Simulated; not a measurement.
# Cr: a trial structure relaxed

Aim: relax Cr from this start, dhcp type (P6_3/mmc, No. 194), and see where it ends.

Program: an electronic-structure code. Level of theory: DFT PBE, scalar-relativistic, plane waves, PAW. These are calculated values, not measurements.

### Step 1. Starting point

Symmetry: P6_3/mmc, No. 194, hexagonal system. Conventional cell: a = 2.717 Å, b = 2.717 Å, c = 8.762 Å, α = 90.00°, β = 90.00°, γ = 120.00°. Cr (site symmetry -3m) has 12 Cr at 2.69 to 2.72 Å as nearest neighbours. Around Cr (site symmetry -6m2) lie 12 Cr at 2.69 to 2.72 Å.

Coordinates:

```xyz
4
Lattice="2.7166 0.0000 0.0000 -1.3583 2.3527 0.0000 0.0000 0.0000 8.7617" Properties=species:S:1:pos:R:3 pbc="T T T"
Cr    0.0000    0.0000    0.0000
Cr    0.0000    0.0000    4.3808
Cr    0.0000    1.5684    6.5713
Cr    1.3583    0.7842    2.1904
```

### Step 2. Probe: one point at the start

The input, input.yaml:

```yaml
crystal:
  lattice:
    - [2.7166313329, 0.0, 0.0]
    - [-1.3583156664, 2.352671747, 0.0]
    - [0.0, 0.0, 8.7616722377]
  atoms:
    - { symbol: Cr, position: [0.0, 0.0, 0.0], spin: 3.0 }
    - { symbol: Cr, position: [0.0, 0.0, 0.5], spin: 3.0 }
    - { symbol: Cr, position: [0.3333333333, 0.6666666667, 0.75], spin: 3.0 }
    - { symbol: Cr, position: [0.6666666667, 0.3333333333, 0.25], spin: 3.0 }
basis:
  ecutwfc: 420
kpoints:
  mp_grid: { grid: [9, 9, 2] }
hamiltonian:
  xc: pbe
scf:
  occupations: { method: gaussian, width: 0.1 }
  lower_state_search: "off"
output:
  forces: true
  stress: true
  eigenvalues: true
  populations: true
magnetization:
  spin_polarized: true
```

Log, shortened:

```text
[...]
SCF converged after 22 iterations
Magnetization: 2.9625 μB (29.4812 up, 26.5188 down)
Absolute magnetization: 3.0317 μB (∫|ρ↑−ρ↓|, with the PAW one-centre terms)
Spin contamination: 0.2019 ħ² per cell (⟨S²⟩ above its minimum at these occupations)
Per-site moments (μB) at R_I (Å): [(1.3302411104382428, 1.1112997952513413), (1.3302411104382426, 1.1112997952513415), (0.040839269786299634, 1.1112997952513413), (0.0408392697862996, 1.1112997952513415)]
Free energy (F): -13508.467497 eV
[...]
E sigma→0 (E₀):  -13508.449253 eV
Entropy (-TS):   -0.036488 eV (-9.122 meV/atom)
Fermi energy:    15.343297 eV
[...]
--- Forces (eV/Å), atoms counted from 1 ---
  atom   1  Cr     0.00000000     0.00000000     0.00000000
  atom   2  Cr     0.00000000     0.00000000     0.00000000
  atom   3  Cr    -0.00000000    -0.00000000     0.00000000
  atom   4  Cr    -0.00000000     0.00000000    -0.00000000
[...]
--- Stress (GPa, compression-positive) ---
      -24.272400       0.000000       0.000000
        0.000000     -24.272400       0.000000
        0.000000       0.000000     -24.196247
  P = ⅓ Tr σ = -24.2470 GPa (-242.470 kbar)
--- Band table (eV; the first three rows and the last of 48) ---
[...]
--- Löwdin populations: 4 sites ---
  site symbol       q [e]    m [muB]
     0     Cr     13.8827     1.4561
     1     Cr     13.8827     1.4561
     2     Cr     13.9237     0.0180
     3     Cr     13.9237     0.0180
  spilling = 0.006913 (of n_electrons = 56.000000)
```

It took 7.7 s on 1 thread of an x86-64 CPU, shared host; peak memory 0.43 GiB.

Site by site:

| atom | moment in the atom's sphere (μB) | Löwdin electrons |
| --- | --- | --- |
| Cr1 | 1.33 | 13.88 |
| Cr2 | 1.33 | 13.88 |
| Cr3 | 0.04 | 13.92 |
| Cr4 | 0.04 | 13.92 |

The Löwdin counts miss 0.39 of the 56 electrons, which the atomic orbitals do not span, so they are no charges.

Read-out: pressure -24.2 GPa, largest force 0.00 eV/Å, gap on this mesh none (metal). With stress or forces this large, a rough relaxation on a coarse mesh goes ahead of the careful one.

### Step 3. Coarse relaxation

The input, input.yaml:

```yaml
crystal:
  lattice:
    - [2.7166313329, 0.0, 0.0]
    - [-1.3583156664, 2.352671747, 0.0]
    - [0.0, 0.0, 8.7616722377]
  atoms:
    - { symbol: Cr, position: [0.0, 0.0, 0.0], spin: 1.46 }
    - { symbol: Cr, position: [0.0, 0.0, 0.5], spin: 1.46 }
    - { symbol: Cr, position: [0.3333333333, 0.6666666667, 0.75] }
    - { symbol: Cr, position: [0.6666666667, 0.3333333333, 0.25] }
basis:
  ecutwfc: 420
kpoints:
  mp_grid: { grid: [9, 9, 2] }
hamiltonian:
  xc: pbe
scf:
  occupations: { method: gaussian, width: 0.1 }
  lower_state_search: "off"
output:
  forces: true
  stress: true
  eigenvalues: true
  populations: true
magnetization:
  spin_polarized: true
relax:
  adjacent_minimum: "off"
  f_tol: 0.04
  max_steps: 70
  cell: { stress_tol: 0.4 }
```

Log:

```text
Warning: RAYON_NUM_THREADS=1 ignored (pool sized by the plan → 1); use --threads N
Engine: dft, x86_64-unknown-linux-gnu
Pseudopotentials: kind: paw
Pseudopotential: Cr, paw, valence charge 14, recommended cutoff 420 eV (normal), Cr.paw
Functional definition: PBE
  parameter kappa = 0.804
  parameter beta = 0.06672455060314922
  exchange = pbe_x(kappa = kappa, mu = beta*pi^2/3)
  correlation = pbe_c(beta = beta)
Crystal: 4 atoms, lattice volume = 55.999 Å³
Basis set: ecut = 420 eV, 1091 PW (Γ), exchange–correlation on 40×40×120 points (8 copies of the dense FFT grid, shifted against one another)
Bands: 36, of which v1, the nominal top of the filled ones, is band 28 counted from 1 (27 counted from 0)
Symmetry: 24 space group operations
Space group: P63/mmc (ITA 194), of the structure as read, at distance tolerance 3.8e-5 Å
Magnetic group: BNS 194.263 (UNI 1493), of the structure as read, at distance tolerance 3.8e-5 Å
k-points: 24 of 162
Non-local potential: Cr, projectors of the file, l = 0: 3, l = 1: 2, l = 2: 3, l = 3: 1
PAW form: soft (Blöchl's): semilocal exchange-correlation on the pseudo side does not see the compensation charge
PAW one-centre angular grid: Cr, 590 points (default); XC on 64 Gauss nodes
Initial density: superposition of atomic densities (chi_scale 0.1, normalization cell)
Starting moments: Σ|m| = 2.92 μB on 2 of 4 sites
Initial wavefunctions: pseudopotential atomic-orbital guess
Functional: x = pbe(κ = 0.804, μ = 0.2195149727645171), c = pbe(β = 0.06672455060314922)
SCF iter   1: F=—  HF=-13515.308757 eV  |F-HF|=—  |Δ(HF+E_count)|=         —  Δρ=1.48e-1 (↑1.48e-1 ↓9.84e-2)  dr2=2.77e1  dr2_m=1.00e0  M=1.977 μB ∫|m|=1.996 μB  β_m=0.30  ethr=3.10e-3  ⟨swp⟩=3.2  Hψ=4852  notcnv=0
preconditioner: auto → Kerker (q_TF=auto, 2.728 Å⁻¹)  [metal: Δε(μ)=0.029 eV  Ē_g=3.927 eV  σ=0.100 eV  W_gap=0.16  n_scr=12 (ndim 8)  ℏωp=24.3 eV  f_vac=0.000  D(μ)=7.23/eV (n_scr^D=96)]
spin=Collinear: Kerker preconditioning applied to the charge; magnetization (m = ρ↑ − ρ↓) channel mixes plain (no charge-response kernel on spin).
SCF iter   2: F=—  HF=-13509.973115 eV  |F-HF|=—  |Δ(HF+E_count)|=    5.34e0  Δρ=6.54e-2 (↑6.54e-2 ↓4.86e-2)  dr2=6.31e0  dr2_m=2.27e-1  M=2.268 μB ∫|m|=2.293 μB  β_m=0.30  ethr=3.10e-3  ⟨swp⟩=2.6  Hψ=3686  notcnv=0  defer=88
SCF iter   3: F=—  HF=-13508.587947 eV  |F-HF|=—  |Δ(HF+E_count)|=    1.39e0  Δρ=2.10e-2 (↑2.10e-2 ↓2.02e-2)  dr2=6.33e-1  dr2_m=1.96e-2  M=2.590 μB ∫|m|=2.602 μB  β_m=1.00  ethr=3.10e-3  ⟨swp⟩=2.7  Hψ=3439  notcnv=0  defer=81
SCF iter   4: F=—  HF=-13508.536002 eV  |F-HF|=—  |Δ(HF+E_count)|=   5.19e-2  Δρ=2.19e-2 (↑2.19e-2 ↓1.74e-2)  dr2=7.92e-1  dr2_m=1.37e-2  M=2.746 μB ∫|m|=2.771 μB  β_m=1.00  ethr=1.13e-3  ⟨swp⟩=2.2  Hψ=2356  notcnv=0  defer=86
SCF iter   5: F=—  HF=-13508.491052 eV  |F-HF|=—  |Δ(HF+E_count)|=   4.49e-2  Δρ=4.72e-3 (↑4.72e-3 ↓4.24e-3)  dr2=3.33e-2  dr2_m=4.97e-4  M=2.750 μB ∫|m|=2.774 μB  β_m=1.00  ethr=1.13e-3  ⟨swp⟩=3.1  Hψ=3179  notcnv=0  defer=86
SCF iter   6: F=—  HF=-13508.469242 eV  |F-HF|=—  |Δ(HF+E_count)|=   2.18e-2  Δρ=4.01e-3 (↑4.01e-3 ↓1.94e-3)  dr2=9.33e-3  dr2_m=1.83e-3  M=2.805 μB ∫|m|=2.830 μB  β_m=1.00  ethr=5.95e-5  ⟨swp⟩=2.0  Hψ=3108  notcnv=0  defer=86
SCF iter   7: F=—  HF=-13508.462303 eV  |F-HF|=—  |Δ(HF+E_count)|=   6.94e-3  Δρ=1.45e-3 (↑7.12e-4 ↓1.45e-3)  dr2=2.57e-3  dr2_m=1.18e-4  M=2.828 μB ∫|m|=2.854 μB  β_m=1.00  ethr=1.67e-5  ⟨swp⟩=2.0  Hψ=2160  notcnv=0  defer=85
SCF iter   8: F=—  HF=-13508.463590 eV  |F-HF|=—  |Δ(HF+E_count)|=   1.29e-3  Δρ=9.89e-4 (↑5.91e-4 ↓9.89e-4)  dr2=2.12e-4  dr2_m=2.61e-4  M=2.854 μB ∫|m|=2.880 μB  β_m=1.00  ethr=4.59e-6  ⟨swp⟩=2.1  Hψ=2119  notcnv=0  defer=85
SCF iter   9: F=—  HF=-13508.465208 eV  |F-HF|=—  |Δ(HF+E_count)|=   1.62e-3  Δρ=7.56e-4 (↑2.36e-4 ↓7.56e-4)  dr2=2.09e-4  dr2_m=1.06e-4  M=2.873 μB ∫|m|=2.900 μB  β_m=1.00  ethr=3.78e-7  ⟨swp⟩=2.0  Hψ=3035  notcnv=0  defer=85
SCF iter  10: F=—  HF=-13508.465780 eV  |F-HF|=—  |Δ(HF+E_count)|=   5.72e-4  Δρ=5.70e-4 (↑4.72e-4 ↓5.70e-4)  dr2=8.57e-5  dr2_m=1.17e-4  M=2.891 μB ∫|m|=2.918 μB  β_m=1.00  ethr=3.73e-7  ⟨swp⟩=1.6  Hψ=1872  notcnv=0  defer=85
SCF iter  11: F=—  HF=-13508.466027 eV  |F-HF|=—  |Δ(HF+E_count)|=   2.47e-4  Δρ=4.69e-4 (↑3.59e-4 ↓4.69e-4)  dr2=2.46e-4  dr2_m=5.02e-5  M=2.904 μB ∫|m|=2.932 μB  β_m=1.00  ethr=1.53e-7  ⟨swp⟩=2.0  Hψ=3093  notcnv=0  defer=85
SCF iter  12: F=—  HF=-13508.466398 eV  |F-HF|=—  |Δ(HF+E_count)|=   3.71e-4  Δρ=5.31e-4 (↑5.31e-4 ↓2.72e-4)  dr2=3.57e-5  dr2_m=7.97e-5  M=2.919 μB ∫|m|=2.947 μB  β_m=1.00  ethr=1.53e-7  ⟨swp⟩=2.1  Hψ=2236  notcnv=0  defer=85
SCF iter  13: F=—  HF=-13508.466651 eV  |F-HF|=—  |Δ(HF+E_count)|=   2.53e-4  Δρ=5.17e-4 (↑5.17e-4 ↓2.14e-4)  dr2=8.33e-5  dr2_m=6.23e-5  M=2.931 μB ∫|m|=2.959 μB  β_m=1.00  ethr=6.37e-8  ⟨swp⟩=2.0  Hψ=2212  notcnv=0  defer=85
SCF iter  14: F=—  HF=-13508.466831 eV  |F-HF|=—  |Δ(HF+E_count)|=   1.80e-4  Δρ=5.50e-4 (↑5.50e-4 ↓2.01e-4)  dr2=1.80e-4  dr2_m=5.33e-5  M=2.942 μB ∫|m|=2.971 μB  β_m=0.30  ethr=6.37e-8  ⟨swp⟩=2.0  Hψ=2123  notcnv=0  defer=85
Mixer restart at iter 14: flushing history
spin-set hold released at iteration 14 (site moments contracting): the magnetisation degrees of freedom join the quasi-Newton model from the next iteration; the mixer history was flushed
SCF iter  15: F=—  HF=-13508.467022 eV  |F-HF|=—  |Δ(HF+E_count)|=   1.91e-4  Δρ=5.78e-4 (↑4.32e-4 ↓5.78e-4)  dr2=6.66e-4  dr2_m=3.79e-5  M=2.945 μB ∫|m|=2.974 μB  β_m=0.43  ethr=6.37e-8  ⟨swp⟩=2.3  Hψ=2515  notcnv=0  defer=85
SCF iter  16: F=—  HF=-13508.467344 eV  |F-HF|=—  |Δ(HF+E_count)|=   3.22e-4  Δρ=1.99e-3 (↑1.99e-3 ↓1.06e-3)  dr2=6.73e-3  dr2_m=3.10e-4  M=2.963 μB ∫|m|=2.992 μB  β_m=0.03  ethr=6.37e-8  ⟨swp⟩=2.8  Hψ=3184  notcnv=0  defer=84  recentre
SCF iter  17: F=—  HF=-13508.467077 eV  |F-HF|=—  |Δ(HF+E_count)|=   2.66e-4  Δρ=4.51e-4 (↑4.51e-4 ↓3.54e-4)  dr2=1.07e-5  dr2_m=7.94e-5  M=2.952 μB ∫|m|=2.981 μB  β_m=0.03  ethr=6.37e-8  ⟨swp⟩=2.6  Hψ=2998  notcnv=0  defer=84
SCF iter  18: F=—  HF=-13508.467150 eV  |F-HF|=—  |Δ(HF+E_count)|=   7.25e-5  Δρ=4.22e-4 (↑4.22e-4 ↓3.57e-4)  dr2=1.03e-5  dr2_m=7.43e-5  M=2.959 μB ∫|m|=2.988 μB  β_m=0.07  ethr=1.92e-8  ⟨swp⟩=2.0  Hψ=2156  notcnv=0  defer=84
SCF iter  19: F=—  HF=-13508.467297 eV  |F-HF|=—  |Δ(HF+E_count)|=   1.47e-4  Δρ=2.86e-4 (↑2.76e-4 ↓2.86e-4)  dr2=7.64e-6  dr2_m=3.74e-5  M=2.979 μB ∫|m|=3.009 μB  β_m=0.18  ethr=1.84e-8  ⟨swp⟩=2.4  Hψ=3047  notcnv=0  defer=84
SCF iter  20: F=—  HF=-13508.467391 eV  |F-HF|=—  |Δ(HF+E_count)|=   9.37e-5  Δρ=2.00e-4 (↑2.00e-4 ↓1.58e-4)  dr2=1.80e-6  dr2_m=1.61e-5  M=3.013 μB ∫|m|=3.046 μB  β_m=0.59  ethr=1.36e-8  ⟨swp⟩=2.9  Hψ=3377  notcnv=0  defer=84
SCF iter  21: F=—  HF=-13508.467396 eV  |F-HF|=—  |Δ(HF+E_count)|=   5.17e-6  Δρ=1.80e-4 (↑1.80e-4 ↓1.61e-4)  dr2=3.32e-7  dr2_m=1.48e-5  M=3.011 μB ∫|m|=3.044 μB  β_m=0.80  ethr=3.21e-9  ⟨swp⟩=2.0  Hψ=2283  notcnv=0  defer=82
SCF iter  22: F=—  HF=-13508.467412 eV  |F-HF|=—  |Δ(HF+E_count)|=   1.53e-5  Δρ=2.09e-4 (↑2.09e-4 ↓1.45e-4)  dr2=7.83e-6  dr2_m=1.51e-5  M=3.008 μB ∫|m|=3.042 μB  β_m=0.14  ethr=5.92e-10  ⟨swp⟩=3.0  Hψ=3555  notcnv=0  defer=82
SCF iter  23: F=—  HF=-13508.467424 eV  |F-HF|=—  |Δ(HF+E_count)|=   1.23e-5  Δρ=1.80e-4 (↑1.80e-4 ↓1.49e-4)  dr2=8.11e-7  dr2_m=1.38e-5  M=2.999 μB ∫|m|=3.036 μB  β_m=0.39  ethr=5.92e-10  ⟨swp⟩=3.0  Hψ=3553  notcnv=0  defer=82
SCF iter  24: F=—  HF=-13508.467452 eV  |F-HF|=—  |Δ(HF+E_count)|=   2.86e-5  Δρ=1.80e-4 (↑1.80e-4 ↓8.75e-5)  dr2=8.41e-6  dr2_m=8.90e-6  M=2.995 μB ∫|m|=3.038 μB  β_m=0.29  ethr=5.92e-10  ⟨swp⟩=3.1  Hψ=3684  notcnv=0  defer=82
SCF iter  25: F=—  HF=-13508.467476 eV  |F-HF|=—  |Δ(HF+E_count)|=   2.34e-5  Δρ=8.02e-5 (↑6.49e-5 ↓8.02e-5)  dr2=5.82e-7  dr2_m=2.52e-6  M=2.981 μB ∫|m|=3.031 μB  β_m=0.83  ethr=5.92e-10  ⟨swp⟩=3.1  Hψ=3705  notcnv=0  defer=82
SCF iter  26: F=—  HF=-13508.467496 eV  |F-HF|=—  |Δ(HF+E_count)|=   1.99e-5  Δρ=5.66e-5 (↑5.66e-5 ↓4.60e-5)  dr2=9.02e-6  dr2_m=2.22e-7  M=2.965 μB ∫|m|=3.033 μB  β_m=0.92  ethr=5.92e-10  ⟨swp⟩=3.7  Hψ=3856  notcnv=0  defer=82
iter 27 did not close the SCF: its close was put off for a magnetic moment that had not settled (scf_convergence_deferred on its scf_iter line)
SCF iter  27: F=-13508.467497 eV  HF=-13508.467497 eV  |F-HF|=1.60e-8  |Δ(HF+E_count)|=   7.60e-7  Δρ=1.32e-5 (↑1.32e-5 ↓1.08e-5)  dr2=9.12e-8  dr2_m=5.91e-8  M=2.964 μB ∫|m|=3.032 μB  β_m=0.96  ethr=1.79e-10  ⟨swp⟩=5.7  Hψ=7415  notcnv=0
SCF iter  28: F=—  HF=-13508.467497 eV  |F-HF|=—  |Δ(HF+E_count)|=   2.02e-7  Δρ=1.33e-5 (↑1.33e-5 ↓9.26e-6)  dr2=4.14e-7  dr2_m=1.06e-8  M=2.963 μB ∫|m|=3.032 μB  β_m=0.93  ethr=1.63e-10  ⟨swp⟩=2.2  Hψ=3025  notcnv=0
SCF iter  29: F=-13508.467497 eV  HF=-13508.467497 eV  |F-HF|=6.31e-9  |Δ(HF+E_count)|=   1.54e-8  Δρ=2.90e-6 (↑2.90e-6 ↓2.35e-6)  dr2=7.68e-9  dr2_m=1.07e-9  M=2.963 μB ∫|m|=3.032 μB  ethr=1.63e-10  ⟨swp⟩=2.5  Hψ=5143  notcnv=0
SCF 1 converged in 29 iterations: F = -13508.467497 eV  dr2 = 7.68e-9
relax step   1: F+E_penalty+E_count = -13508.46749676 eV  Δ(F+E_penalty+E_count) = +0.000e0 eV  max|allowed force component| = 9.714e-17 eV/Å  Δτ_max = 0.0000 Å  P = -24.249 GPa  Ω = 55.999 Å³  (29 SCF iters, dr2 threshold 1.00e-7 eV, accepted)
[... from here on, the SCF cycles and remarks between the steps are left out ...]
relax step   2: F+E_penalty+E_count = -13509.24987800 eV  Δ(F+E_penalty+E_count) = -7.824e-1 eV  max|allowed force component| = 1.388e-16 eV/Å  Δτ_max = 0.0000 Å  P = -4.029 GPa  Ω = 48.365 Å³  energy of the carried Pulay correction = +3.359e-3 eV  (21 SCF iters, dr2 threshold 4.00e-7 eV, accepted)
relax step   3: F+E_penalty+E_count = -13509.29475277 eV  Δ(F+E_penalty+E_count) = -4.487e-2 eV  max|allowed force component| = 4.048e-17 eV/Å  Δτ_max = 0.0000 Å  P = +3.580 GPa  Ω = 46.805 Å³  energy of the carried Pulay correction = +4.121e-3 eV  (15 SCF iters, dr2 threshold 4.00e-7 eV, accepted)
relax step   4: F+E_penalty+E_count = -13509.33218451 eV  Δ(F+E_penalty+E_count) = -3.743e-2 eV  max|allowed force component| = 5.725e-17 eV/Å  Δτ_max = 0.0000 Å  P = +6.622 GPa  Ω = 46.294 Å³  energy of the carried Pulay correction = +4.394e-3 eV  (14 SCF iters, dr2 threshold 4.00e-7 eV, accepted)
relax step   5: F+E_penalty+E_count = -13509.35703161 eV  Δ(F+E_penalty+E_count) = -2.485e-2 eV  max|allowed force component| = 5.320e-17 eV/Å  Δτ_max = 0.0000 Å  P = +1.977 GPa  Ω = 47.183 Å³  energy of the carried Pulay correction = +3.965e-3 eV  (15 SCF iters, dr2 threshold 4.00e-7 eV, accepted)
relax step   6: F+E_penalty+E_count = -13509.35945533 eV  Δ(F+E_penalty+E_count) = -2.424e-3 eV  max|allowed force component| = 4.279e-17 eV/Å  Δτ_max = 0.0000 Å  P = +0.003 GPa  Ω = 47.594 Å³  energy of the carried Pulay correction = +3.771e-3 eV  (15 SCF iters, dr2 threshold 4.00e-7 eV, accepted)
relax step   7: F+E_penalty+E_count = -13509.35570193 eV  Δ(F+E_penalty+E_count) = +3.753e-3 eV  max|allowed force component| = 4.163e-17 eV/Å  Δτ_max = 0.0000 Å  P = +0.050 GPa  Ω = 47.594 Å³  stress off target by 2.64e-1 GPa  SCF on the basis re-selected at this cell (its energy is not comparable with the rows above)  (7 SCF iters)
basis re-selected at this cell: Δ(F+E_penalty+E_count) = +3.753e-3 eV, ΔP = +0.047 GPa vs the last step (what re-selecting the basis moved, of the pressure what is left beyond the Pulay correction that the steps carried, after the strain that the cell walked since its last selection, with what the two solves' SCF thresholds leave and, on support functions, any second-order correction that the steps lacked; it is no measure of the basis error at this ecutwfc). The dense FFT grid was sized anew with the basis: this SCF ran on 18×18×60 points, the steps before it on 20×20×60, so part of this shift can come from that change (see relax.cell in the input reference). This SCF's stress stands 2.64e-1 GPa from its target on what of the cell is left free (relax.cell.stress_tol is 4.00e-1 GPa) and its largest allowed force component is 4.16e-17 eV/Å (relax.f_tol is 4.00e-2 eV/Å): within both
SCF converged after 7 iterations
Magnetization: 0.0000 μB (28.0000 up, 28.0000 down)
Absolute magnetization: 0.0000 μB (∫|ρ↑−ρ↓|, with the PAW one-centre terms)
Spin contamination: 0.0000 ħ² per cell (⟨S²⟩ above its minimum at these occupations)
Per-site moments (μB) at R_I (Å): [(8.328280934296719e-6, 1.0307529841805092), (8.328280934056719e-6, 1.0307529841805092), (-1.2093398056229956e-7, 1.0307529841805092), (-1.2093398055820694e-7, 1.0307529841805092)]
Free energy (F): -13509.355702 eV
Harris-Foulkes:  -13509.355702 eV  (|F-HF|=1.71e-10)
Internal energy: -13509.322356 eV  (E = F + TS)
E sigma→0 (E₀):  -13509.339029 eV
Entropy (-TS):   -0.033346 eV (-8.337 meV/atom)
Fermi energy:    18.633657 eV
--- Per-component energies (eV) ---
  E_band       = -605.642164
  E_kinetic    = 1373.398759
  E_local      = -4824.956294  (includes V_loc(G=0)·N_el)
  E_nonlocal   = 316.095458
  E_hartree    = 2101.350873
  E_xc         = -559.766955
  E_vxc        = -714.162486  (∫ρ·V_xc dr)
  E_paw        = -4780.298191  (= ΣΔE_a)
  E_vpaw       = -958.720097  (= ΣTr[D̂ρ^β])
  E_aug_tail   = 0.001326  (compensation charges beyond the density's cutoff)
  E_ewald      = -7135.147333
  E_smearing   = -0.033346  (= −TS)
  E_closure    = 0.000000  (closes the sum)
  Σ components = -13509.355702   (vs F -13509.355702, Δ=0.00e0)
--- Forces (eV/Å), atoms counted from 1 ---
  atom   1  Cr    -0.00000000     0.00000000     0.00000000
  atom   2  Cr     0.00000000     0.00000000     0.00000000
  atom   3  Cr    -0.00000000    -0.00000000    -0.00000000
  atom   4  Cr     0.00000000     0.00000000     0.00000000
  max |Σ_I F_I| component: 9.25e-18 eV/Å
--- Stress (GPa, compression-positive) ---
        0.206591      -0.000000       0.000000
       -0.000000       0.206591      -0.000000
        0.000000      -0.000000      -0.264351
  P = ⅓ Tr σ = 0.0496 GPa (0.496 kbar)
--- Band table (eV; the first three rows and the last of 48) ---
  k-point 0 ↑: bands = ["-52.9529", "-52.9028", "-52.8719", "-52.8211", "-24.6235", "-24.2894", "-24.2663", "-23.9217", "-23.7861", "-23.7861", "-23.7635", "-23.7635", "-23.7312", "-23.7312", "-23.7085", "-23.7085", "11.0044", "12.9809", "12.9894", "14.5495", "17.0502", "17.0769", "17.5108", "18.1724", "18.1724", "18.2648", "18.2648", "18.4247", "18.4247", "18.4886", "18.5386", "18.5386", "19.7526", "19.7526", "20.1753", "20.1753"]
[... 3 lines left out ...]
--- Relaxed structure (6 steps of the walk, 6 accepted, 1 SCFs on fresh bases) ---
  F+E_penalty+E_count = -13509.35570193 eV   max|allowed force component| = 4.163e-17 eV/Å   (the final SCF, on the basis selected at the relaxed cell)
  cell:  # Å, volume = 47.5935 Å³
    - [2.4987951131648707, -2.6552763827497675e-11, 3.802343203291095e-18]
    - [-1.24939755655944, 2.1640200468664657, -1.9011716016105562e-18]
    - [1.2263307309710369e-17, 6.6159528129138075e-34, 8.801488726509486]
  atoms:
    - { symbol: Cr, position: [-8.169122353008732e-34, 1.603119012374835e-34, -1.0715886447439654e-34] }
    - { symbol: Cr, position: [3.851859888774472e-34, 2.762822127814349e-34, 0.4999999999999999] }
    - { symbol: Cr, position: [0.33333333333333326, 0.6666666666666665, 0.7499999999999998] }
    - { symbol: Cr, position: [0.6666666666666665, 0.33333333333333326, 0.24999999999999994] }
--- Löwdin populations: 4 sites ---
  site symbol       q [e]    m [muB]
     0     Cr     13.9122     0.0000
     1     Cr     13.9122     0.0000
     2     Cr     13.9061    -0.0000
     3     Cr     13.9061    -0.0000
  spilling = 0.006489 (of n_electrons = 56.000000)
```

It took 46 s on 1 thread of an x86-64 CPU, shared host; peak memory 0.44 GiB.

Relaxation path:

| step | energy from step 1 (eV/cell) | largest force component (eV/Å) | pressure (GPa) | volume (Å³) |
| --- | --- | --- | --- | --- |
| 1 | 0.0000 | 0.0000 | -24.25 | 56.00 |
| 2 | -0.7824 | 0.0000 | -4.03 | 48.36 |
| 3 | -0.8273 | 0.0000 | 3.58 | 46.80 |
| 4 | -0.8647 | 0.0000 | 6.62 | 46.29 |
| 5 | -0.8895 | 0.0000 | 1.98 | 47.18 |
| 6 | -0.8920 | 0.0000 | 0.00 | 47.59 |
| 7 | -0.8882 | 0.0000 | 0.05 | 47.59 |

Step 1 is the start. Step 7 repeats the geometry before it on a plane-wave basis chosen anew for that cell, so its energy need not be comparable with the rows above.

|  | before | after | change |
| --- | --- | --- | --- |
| a (Å) | 2.717 | 2.499 | -8.0 % |
| b (Å) | 2.717 | 2.499 | -8.0 % |
| c (Å) | 8.762 | 8.801 | +0.5 % |
| volume (Å³/atom) | 14.00 | 11.90 | -15.0 % |
| shortest distance (Å) | 2.694 | 2.499 | -7.2 % |
| space group (0.01 Å) | P6_3/mmc | P6_3/mmc | same |

The run keeps the 24 symmetry operations of the start, so it could not have lowered the symmetry.

Per atom:

| atom | Löwdin electrons |
| --- | --- |
| Cr1 | 13.91 |
| Cr2 | 13.91 |
| Cr3 | 13.91 |
| Cr4 | 13.91 |

The Löwdin counts miss 0.36 of the 56 electrons, which the atomic orbitals do not span, so they are no charges.

(Part 1 of 2 ends here.)
